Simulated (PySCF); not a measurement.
# C3H12GaN: NMR shifts, electronic excitations and K edges in gas and solvents, part 2 of 2

PySCF 2.14.0. Atoms count from 0.

## 5. Ultraviolet spectrum: CAM-B3LYP/def2-SVPD

What the job is given:

```
{"job": {"kind": "uv", "xc": "CAM-B3LYP", "basis": "def2-SVPD", "dynamic": true, "nstates": 6, "ntriplets": 0}, "charge": 0, "multiplicity": 1}
C     -2.493366    -2.566830     0.366480
N     -2.123986    -1.823511    -0.838316
C     -2.086815    -2.708322    -2.002968
C     -3.044805    -0.708908    -1.062950
Ga    -0.150023    -1.015599    -0.548504
H     -3.503487    -3.005222     0.268574
H     -2.475188    -1.892326     1.233189
H     -1.766104    -3.371710     0.538656
H     -1.766942    -2.138734    -2.885893
H     -3.080946    -3.151169    -2.197005
H     -1.360989    -3.514001    -1.828626
H     -4.077020    -1.072173    -1.219964
H     -3.027092    -0.037505    -0.193897
H     -2.724041    -0.140542    -1.946388
H     -0.440239    -0.117347     0.725867
H      0.636586    -2.375239    -0.329634
H      0.016544    -0.283272    -1.945331
```

With the program's defaults for keys left out, this is: TDDFT CAM-B3LYP/def2-SVPD, vertical, gas phase, core orbitals frozen in the response.

What it wrote:

```text
coarse grid: 57744 points
cycle   1  E = -2100.7503274978  dE = -3.026e-01  |g| = 4.647e-01  |ddm| = 5.801e+00
cycle   2  E = -2100.7598917334  dE = -9.564e-03  |g| = 4.717e-01  |ddm| = 8.880e-01
cycle   3  E = -2100.7815955894  dE = -2.170e-02  |g| = 3.861e-02  |ddm| = 5.231e-01
cycle   4  E = -2100.7818393286  dE = -2.437e-04  |g| = 1.141e-02  |ddm| = 1.070e-01
cycle   5  E = -2100.7818708905  dE = -3.156e-05  |g| = 4.127e-03  |ddm| = 3.252e-02
cycle   6  E = -2100.7818744368  dE = -3.546e-06  |g| = 1.354e-03  |ddm| = 7.383e-03
final grid: 122376 points
cycle   7  E = -2100.7818672900  dE = -3.195e-08  |g| = 1.572e-03  |ddm| = 1.006e-02
cycle   8  E = -2100.7818670065  dE =  2.835e-07  |g| = 2.004e-03  |ddm| = 3.921e-03
cycle   9  E = -2100.7818677532  dE = -7.467e-07  |g| = 6.311e-05  |ddm| = 2.086e-03
cycle  10  E = -2100.7818677542  dE = -1.058e-09  |g| = 1.294e-05  |ddm| = 2.285e-04
cycle  11  E = -2100.7818677543  dE = -4.047e-11  |g| = 1.048e-05  |ddm| = 5.103e-05
converged SCF energy = -2100.7818677543

Static polarisability (au): isotropic 80.774, principal 79.310 79.314 83.698

Singlet excitations
state   eV       nm        f      main configurations
  1   6.8395    181.3   0.01811   H->L+1 0.40, H->L 0.31, H->L+4 0.13
  2   6.8396    181.3   0.01802   H-1->L+1 0.40, H-1->L 0.31, H-1->L+4 0.13
  3   7.2519    171.0   0.09860   H->L 0.51, H->L+1 0.44
  4   7.2525    171.0   0.09877   H-1->L 0.51, H-1->L+1 0.44
  5   7.6722    161.6   0.01498   H-2->L 0.88, H-2->L+1 0.08
  6   7.9602    155.8   0.00000   H-1->L+6 0.20, H->L+5 0.20, H->L+3 0.20
```

Wall time 45 s (1 thread of Arm Neoverse V2, shared host); peak memory 1 GiB.

The orbitals next to the gap, with their largest atomic shares:

```tsv
orbital	eV	atoms
HOMO−3	-12.56	C2 20 %, N1 17 %, C0 16 %
HOMO−2	-9.65	N1 44 %, Ga4 14 %, C0 6 %
HOMO−1	-8.83	Ga4 39 %, H14 34 %, H15 15 %
HOMO	-8.83	Ga4 39 %, H16 30 %, H15 21 %
LUMO	0.79	Ga4 26 %, C0 9 %, C3 9 %
LUMO+1	1.35	Ga4 63 %, H14 7 %, H15 7 %
LUMO+2	1.95	C3 16 %, H11 12 %, Ga4 11 %
```

With each of the 6 states as a Gaussian band of 0.4 eV half-width at 1/e, the curve within the window shown has maxima at 171 nm (ε 8,700) L/(mol cm). Beyond the last state computed it falls off for lack of states. The curve at chosen wavelengths:

```tsv
nm	ε (L/mol/cm)
150	84
152	195
154	410
156	791
158	1416
160	2356
162	3620
163	4350
165	5882
167	7290
169	8295
171	8705
173	8482
175	7736
177	6664
179	5473
181	4324
183	3310
185	2467
186	2111
188	1518
190	1065
192	728
194	483
196	311
198	194
```

Ground-state properties from the same run:

```tsv
property	computed
dipole moment (D)	4.69
polarisability (Å³)	11.97
HOMO–LUMO gap (eV)	9.62
−ε(HOMO) (eV)	8.83
C6 with itself (au)	2502
```

## 6. Ultraviolet spectrum: CAM-B3LYP/def2-SVPD in chloroform

Same as in step 5 but for these lines:

```diff
@@ -1,2 +1,2 @@
-{"job": {"kind": "uv", "xc": "CAM-B3LYP", "basis": "def2-SVPD", "dynamic": true, "nstates": 6, "ntriplets": 0}, "charge": 0, "multiplicity": 1}
+{"job": {"kind": "uv", "xc": "CAM-B3LYP", "basis": "def2-SVPD", "solvent": "chloroform", "nstates": 6, "ntriplets": 0}, "charge": 0, "multiplicity": 1}
 C     -2.493366    -2.566830     0.366480
```

Method: TDDFT CAM-B3LYP/def2-SVPD, vertical, IEF-PCM chloroform (non-equilibrium linear response), core orbitals frozen in the response.

What it wrote:

```text
coarse grid: 57744 points
cycle   1  E = -2100.7604735945  dE = -3.120e-01  |g| = 4.602e-01  |ddm| = 5.815e+00
cycle   2  E = -2100.7676354086  dE = -7.162e-03  |g| = 4.717e-01  |ddm| = 8.599e-01
cycle   3  E = -2100.7893409087  dE = -2.171e-02  |g| = 3.505e-02  |ddm| = 5.320e-01
cycle   4  E = -2100.7895553361  dE = -2.144e-04  |g| = 8.761e-03  |ddm| = 9.523e-02
cycle   5  E = -2100.7895725263  dE = -1.719e-05  |g| = 4.336e-03  |ddm| = 2.839e-02
cycle   6  E = -2100.7895765499  dE = -4.024e-06  |g| = 8.782e-04  |ddm| = 6.413e-03
final grid: 122376 points
cycle   7  E = -2100.7895701939  dE = -1.615e-07  |g| = 9.279e-04  |ddm| = 9.656e-03
cycle   8  E = -2100.7895701204  dE =  7.352e-08  |g| = 1.147e-03  |ddm| = 2.542e-03
cycle   9  E = -2100.7895703501  dE = -2.297e-07  |g| = 4.968e-05  |ddm| = 1.202e-03
cycle  10  E = -2100.7895703508  dE = -7.180e-10  |g| = 1.452e-05  |ddm| = 1.977e-04
converged SCF energy = -2100.7895703508

Static polarisability (au): isotropic 101.875, principal 101.388 101.497 102.741

Singlet excitations
state   eV       nm        f      main configurations
  1   7.0099    176.9   0.01409   H->L+1 0.62, H-1->L+1 0.21
  2   7.0108    176.8   0.01404   H-1->L+1 0.62, H->L+1 0.21
  3   7.4289    166.9   0.21005   H->L 0.84, H->L+1 0.08
  4   7.4296    166.9   0.20981   H-1->L 0.84, H-1->L+1 0.08
  5   7.6577    161.9   0.00002   H-2->L 0.56, H-2->L+1 0.40
  6   8.0882    153.3   0.00000   H-1->L+2 0.35, H->L+3 0.35
```

Run time: 37 s. Hardware: 1 thread of Arm Neoverse V2, shared host; peak memory 1.2 GiB.

In short: HOMO -9.14 eV, LUMO 0.97 eV; lowest singlet 7.01 eV.

## 7. Ultraviolet spectrum: CAM-B3LYP/def2-SVPD in cyclohexane

Same as in step 6 but for these lines:

```diff
@@ -1,2 +1,2 @@
-{"job": {"kind": "uv", "xc": "CAM-B3LYP", "basis": "def2-SVPD", "solvent": "chloroform", "nstates": 6, "ntriplets": 0}, "charge": 0, "multiplicity": 1}
+{"job": {"kind": "uv", "xc": "CAM-B3LYP", "basis": "def2-SVPD", "solvent": "cyclohexane", "nstates": 6, "ntriplets": 0}, "charge": 0, "multiplicity": 1}
 C     -2.493366    -2.566830     0.366480
```

Level: TDDFT CAM-B3LYP/def2-SVPD, vertical, IEF-PCM cyclohexane (non-equilibrium linear response), core orbitals frozen in the response.

What it wrote:

```text
coarse grid: 57744 points
cycle   1  E = -2100.7564091797  dE = -3.082e-01  |g| = 4.615e-01  |ddm| = 5.808e+00
cycle   2  E = -2100.7643207520  dE = -7.912e-03  |g| = 4.716e-01  |ddm| = 8.649e-01
cycle   3  E = -2100.7859749625  dE = -2.165e-02  |g| = 3.626e-02  |ddm| = 5.269e-01
cycle   4  E = -2100.7861973101  dE = -2.223e-04  |g| = 9.835e-03  |ddm| = 1.001e-01
cycle   5  E = -2100.7862195690  dE = -2.226e-05  |g| = 4.262e-03  |ddm| = 3.016e-02
cycle   6  E = -2100.7862234082  dE = -3.839e-06  |g| = 1.049e-03  |ddm| = 6.686e-03
final grid: 122376 points
cycle   7  E = -2100.7862167228  dE = -1.170e-07  |g| = 1.160e-03  |ddm| = 9.825e-03
cycle   8  E = -2100.7862165869  dE =  1.359e-07  |g| = 1.457e-03  |ddm| = 3.011e-03
cycle   9  E = -2100.7862169691  dE = -3.822e-07  |g| = 5.289e-05  |ddm| = 1.521e-03
cycle  10  E = -2100.7862169699  dE = -7.599e-10  |g| = 1.262e-05  |ddm| = 2.107e-04
converged SCF energy = -2100.7862169699

Static polarisability (au): isotropic 91.346, principal 90.180 90.243 93.616

Singlet excitations
state   eV       nm        f      main configurations
  1   6.9224    179.1   0.02057   H->L+1 0.44, H-1->L+1 0.21, H->L 0.13
  2   6.9233    179.1   0.02052   H-1->L+1 0.44, H->L+1 0.21, H-1->L 0.13
  3   7.3384    169.0   0.18103   H->L 0.67, H->L+1 0.25
  4   7.3389    168.9   0.18085   H-1->L 0.67, H-1->L+1 0.25
  5   7.6687    161.7   0.00421   H-2->L 0.76, H-2->L+1 0.20
  6   8.0216    154.6   0.00000   H-1->L+2 0.27, H->L+3 0.27, H-1->L+5 0.09
```

Run time: 37 s. Hardware: 1 thread of Arm Neoverse V2, shared host; peak memory 1.1 GiB.

In short: HOMO -8.99 eV, LUMO 0.92 eV; lowest singlet 6.92 eV.

## 8. Core excitations: BHandHLYP/def2-SVPD+aug-pcX-1+pcseg-1

Same as in step 7 but for these lines:

```diff
@@ -1,2 +1,2 @@
-{"job": {"kind": "uv", "xc": "CAM-B3LYP", "basis": "def2-SVPD", "solvent": "cyclohexane", "nstates": 6, "ntriplets": 0}, "charge": 0, "multiplicity": 1}
+{"job": {"kind": "xas", "xc": "BHandHLYP", "basis": {"default": "aug-pcX-1", "H": "pcseg-1", "Ga": "def2-SVPD"}}, "charge": 0, "multiplicity": 1}
 C     -2.493366    -2.566830     0.366480
```

Level: core-valence-separated TDA BHandHLYP/aug-pcX-1 H:pcseg-1 Ga:def2-SVPD, K edges, non-relativistic, gas phase.

What it wrote:

```text
coarse grid: 57744 points
cycle   1  E = -2100.6872581289  dE = -2.956e-01  |g| = 3.704e-01  |ddm| = 4.131e+00
cycle   2  E = -2100.7049216844  dE = -1.766e-02  |g| = 2.964e-01  |ddm| = 8.669e-01
cycle   3  E = -2100.7147602539  dE = -9.839e-03  |g| = 5.050e-02  |ddm| = 2.880e-01
cycle   4  E = -2100.7151544947  dE = -3.942e-04  |g| = 1.746e-02  |ddm| = 8.178e-02
cycle   5  E = -2100.7152194844  dE = -6.499e-05  |g| = 4.410e-03  |ddm| = 2.096e-02
cycle   6  E = -2100.7152229442  dE = -3.460e-06  |g| = 1.050e-03  |ddm| = 5.542e-03
final grid: 122376 points
cycle   7  E = -2100.7152137034  dE = -1.686e-07  |g| = 9.757e-04  |ddm| = 6.187e-03
cycle   8  E = -2100.7152136857  dE =  1.772e-08  |g| = 1.070e-03  |ddm| = 1.711e-03
cycle   9  E = -2100.7152138525  dE = -1.668e-07  |g| = 6.562e-05  |ddm| = 8.870e-04
cycle  10  E = -2100.7152138535  dE = -1.028e-09  |g| = 1.597e-05  |ddm| = 1.109e-04
cycle  11  E = -2100.7152138536  dE = -4.775e-11  |g| = 8.138e-06  |ddm| = 2.774e-05
converged SCF energy = -2100.7152138536

C K edge
   eV          f      from atoms
  286.416   0.02203   C2 C0
  286.417   0.02200   C3 C0 C2
  286.419   0.02333   C3 C0 C2
  287.158   0.02220   C2 C3
  287.159   0.02206   C3 C0
  287.161   0.00161   C0 C3 C2
  287.298   0.00938   C0 C2
  287.298   0.00996   C3 C2
  287.303   0.08485   C3 C2 C0
  287.352   0.00037   C0 C3 C2
  287.357   0.05092   C0 C3
  287.358   0.05192   C2 C3
  288.102   0.00260   C2
  288.103   0.00272   C0
  288.104   0.00315   C3
  288.300   0.00321   C2

N K edge
   eV          f      from atoms
  402.208   0.00736   N1
  402.436   0.00101   N1
  402.656   0.02947   N1
  402.656   0.02944   N1
  403.041   0.02094   N1
  403.372   0.00270   N1
  403.499   0.00516   N1
  403.500   0.00518   N1
```

Run time: 22 s. Hardware: 1 thread of Arm Neoverse V2, shared host; peak memory 0.96 GiB.

## 9. Side by side: NMR shifts

Shifts (ppm), means over like atoms, with basis size and wall time:

```tsv
run	C0	H14	H5	N1	Ga4	functions	time
PBE0/pcSseg-1 in chloroform	48.8	3.96	2.41	45.9	227	169	21 s
PBE0/pcSseg-1 in cyclohexane	48.8	4.10	2.39	44.7	239	169	20 s
```

The continuum's effect on the ground state:

```tsv
solvent	ε	polarisation energy (Eh)	μ (D)
cyclohexane	2.02	-0.0047	5.34
chloroform	4.71	-0.0088	5.75
```

## 10. Comparing the runs: electronic excitations

Excitations and ground-state properties, with basis size and wall time:

```tsv
run	lowest singlet (eV)	brightest (eV)	f	gap (eV)	α (Å³)	μ (D)	functions	time
CAM-B3LYP/def2-SVPD	6.84	7.25	0.099	9.62	11.97	4.69	214	45 s
CAM-B3LYP/def2-SVPD in chloroform	7.01	7.43	0.210	10.11	15.10	5.66	214	37 s
CAM-B3LYP/def2-SVPD in cyclohexane	6.92	7.34	0.181	9.91	13.54	5.21	214	37 s
```

The continuum's effect on the ground state:

```tsv
solvent	ε	polarisation energy (Eh)	μ (D)
cyclohexane	2.02	-0.0047	5.21
chloroform	4.71	-0.0088	5.66
```

## 11. Summary of results

The summary covers parts 1 to 2.

| quantity | value |
| --- | --- |
| point group | C3v |
| rotational constants (main isotopes) | 4.59, 1.88, 1.88 GHz |
| ¹³C shifts against TMS (PBE0/pcSseg-1, chloroform, means over atoms taken as alike) | 48.8 ppm |
| ¹H shifts against TMS (PBE0/pcSseg-1, chloroform, means over atoms taken as alike) | 3.96, 2.41 ppm |
| ¹⁵N shifts against NH3 (PBE0/pcSseg-1, chloroform) | 45.9 ppm |
| ⁷¹Ga shifts against GaH4- (PBE0/pcSseg-1, chloroform) | 227 ppm |
| lowest singlet (CAM-B3LYP/def2-SVPD) | 6.84 eV (181 nm), f = 0.018 |
| brightest single state of those computed | state 4, 7.25 eV, f = 0.099 |
| C K edge | first line 286.42 eV, strongest 287.30 eV (f = 0.085) |
| N K edge | first line 402.21 eV, strongest 402.66 eV (f = 0.029) |
| range of the shift of Ga4 | 227 to 239 ppm |
| range of the lowest singlet | 6.84 to 7.01 eV |

**Reading.** The optimisation took 6 steps and gained 0.103 eV; among the close pairs (by a distance rule), N1–Ga4 changed most, from 2.078 to 2.152 Å. At PBE0/pcSseg-1: The widest tensor belongs to Ga4: span 143 ppm, with a paramagnetic part of -1175 ppm. At the C edge the strongest single line lifts a 1s electron of C3 and C2 and C0 into several orbitals, led by LUMO+4 (weight 0.42), 0.9 eV above the first line. At the N edge the strongest single line lifts a 1s electron of N1 into several orbitals, led by LUMO+1 (weight 0.50), 0.4 eV above the first line. Absolute edge energies from this method are off by several eV; spacings are better. Across the 2 runs the shift of Ga4 moves most, between 227 (PBE0/pcSseg-1 in chloroform) and 239 ppm (PBE0/pcSseg-1 in cyclohexane). Part of that comes from the computed reference. The continuum holds electrostatics alone: no hydrogen bonds to the solvent, and the gas-phase geometry is kept. The lowest singlet runs from 6.84 eV (CAM-B3LYP/def2-SVPD) to 7.01 eV (CAM-B3LYP/def2-SVPD in chloroform), while the orbital gap spans 9.62 to 10.11 eV. The lowest state need not be the same one in every run. Spin-orbit coupling is left out, which matters for shieldings and couplings at and beside the heavy atoms.
